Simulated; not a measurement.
CH5BFNSi, SMILES FC1NB[SiH2]1, harmonic frequencies at the relaxed geometry

Computed with an electronic-structure code through its Python package.

`ch5bfnsi.xyz`
```text
10

F     0.07530   -0.56580    2.08880
C     0.53370   -0.14870    0.84750
N     0.36310   -1.22700   -0.12430
B    -0.49880   -0.55750   -1.12890
Si   -0.56240    1.01760   -0.00170
H     1.58350    0.24030    0.92580
H     1.33430   -1.36400   -0.60160
H    -1.03010   -0.86550   -2.15660
H    -1.84610    1.25630    0.73870
H     0.13070    2.16290   -0.58460
```

Typed at the interpreter:
```pycon
>>> import dft as az
>>> from ase import Atoms
>>> from ase.thermochemistry import IdealGasThermo
>>> import numpy as np
>>> system = az.Crystal.molecule_from_extxyz('ch5bfnsi.xyz')
>>> base = (
...     system.calculation()
...     .basis(gaussian='def2-SVP')
...     .functional('cam_b3lyp')
... )
>>> symbols = [site.symbol for site in system.cartesian_sites]
>>> start = np.array([site.position_ang for site in system.cartesian_sites], dtype=float)
>>> rep = base.relax(force_tolerance=0.003).run().report

>>> end = np.array(rep['positions_ang'])
>>> print('bond        before    after (A)')
bond        before    after (A)
>>> for i, j in [(0, 1), (1, 2), (1, 4), (1, 5), (2, 3), (2, 6), (3, 4), (3, 7), (4, 8), (4, 9)]:
...     d0, d1 = (np.linalg.norm(xyz[i] - xyz[j]) for xyz in (start, end))
...     print(f'{symbols[i]}{i}-{symbols[j]}{j}'.ljust(10), f'{d0:8.4f} {d1:8.4f}')
...
F0-C1        1.3874   1.3786
C1-N2        1.4616   1.4494
C1-Si4       1.8119   1.9469
C1-H5        1.1223   1.1038
N2-B3        1.4833   1.3995
N2-H6        1.0908   1.0194
B3-Si4       1.9379   2.0173
B3-H7        1.1972   1.2011
Si4-H8       1.5010   1.4877
Si4-H9       1.4601   1.4913
>>> for i, j, k in [(0, 1, 2), (0, 1, 4), (0, 1, 5), (2, 1, 4), (2, 1, 5), (4, 1, 5), (1, 2, 3), (1, 2, 6)]:
...     u, v = end[i] - end[j], end[k] - end[j]
...     print(f'angle {symbols[i]}{i}-{symbols[j]}{j}-{symbols[k]}{k}: {np.degrees(np.arccos(np.clip(u @ v / np.linalg.norm(u) / np.linalg.norm(v), -1, 1))):.2f} deg')
...
angle F0-C1-N2: 111.18 deg
angle F0-C1-Si4: 115.85 deg
angle F0-C1-H5: 106.74 deg
angle N2-C1-Si4: 89.57 deg
angle N2-C1-H5: 112.23 deg
angle Si4-C1-H5: 120.31 deg
angle C1-N2-B3: 110.09 deg
angle C1-N2-H6: 120.34 deg
>>> minimum = az.Crystal.molecule()
>>> for symbol, xyz in zip(symbols, end):
...     minimum = minimum.atom(symbol, xyz.tolist())
...
>>> vibrating = (
...     minimum.calculation()
...     .basis(gaussian='def2-SVP')
...     .functional('cam_b3lyp')
...     .phonons(temperatures=(200, 600, 100))
... )
>>> vib = vibrating.run().report['vibrations']
>>> sums = vib['harmonic_sums']
>>> modes = [m['omega_inv_cm'] for m in sums['modes_at_gamma'] if m['rigid_motion'] == 'no']
>>> for number, w in enumerate(modes, start=1):
...     print(f'mode {number:2d} {w:9.1f} 1/cm {w / 8065.544 * 1000:8.2f} meV')
...
mode  1     141.8 1/cm    17.58 meV
mode  2     267.1 1/cm    33.11 meV
mode  3     402.4 1/cm    49.89 meV
mode  4     508.9 1/cm    63.10 meV
mode  5     570.8 1/cm    70.77 meV
mode  6     583.8 1/cm    72.38 meV
mode  7     657.2 1/cm    81.49 meV
mode  8     720.3 1/cm    89.31 meV
mode  9     748.5 1/cm    92.81 meV
mode 10     784.5 1/cm    97.27 meV
mode 11     878.8 1/cm   108.95 meV
mode 12     933.6 1/cm   115.76 meV
mode 13     969.9 1/cm   120.26 meV
mode 14    1073.4 1/cm   133.09 meV
mode 15    1104.5 1/cm   136.94 meV
mode 16    1222.9 1/cm   151.62 meV
mode 17    1249.4 1/cm   154.90 meV
mode 18    1370.8 1/cm   169.96 meV
mode 19    1471.3 1/cm   182.41 meV
mode 20    2237.8 1/cm   277.45 meV
mode 21    2258.7 1/cm   280.04 meV
mode 22    2671.1 1/cm   331.18 meV
mode 23    3070.9 1/cm   380.74 meV
mode 24    3557.8 1/cm   441.11 meV
>>> print('imaginary modes:', sum(w < 0 for w in modes), ' zero-point energy:', round(sums['zero_point_energy_ev'], 4), 'eV')
imaginary modes: 0  zero-point energy: 1.8261 eV
>>> gas = IdealGasThermo(vib_energies=[w / 8065.544 for w in modes if w > 0], geometry='linear' if len(modes) == 3 * len(symbols) - 5 else 'nonlinear',
...                      atoms=Atoms(symbols, positions=end), symmetrynumber=1, spin=0.0)
>>> print(f'H(298 K) - E = {gas.get_enthalpy(298.15, verbose=False):.4f} eV')
H(298 K) - E = 2.0009 eV
>>> print(f'S(298 K, 1 bar) = {96485.33 * gas.get_entropy(298.15, 1e5, verbose=False):.1f} J/(mol K) with symmetry number 1')
S(298 K, 1 bar) = 310.3 J/(mol K) with symmetry number 1
```

Notes:
- The frequencies are harmonic and unscaled, in a modest basis. The result belongs to the one conformer reached from this start, and soft torsions count as harmonic oscillators.
- The entropy takes a symmetry number of 1; a symmetric molecule's is lower by R ln(sigma).
- Hardware and time: 4.4 min on 1 thread of Arm Neoverse V2, on a shared host, peak memory 0.36 GiB.

(Lines on the test bed's own set-up are left out of the output.)
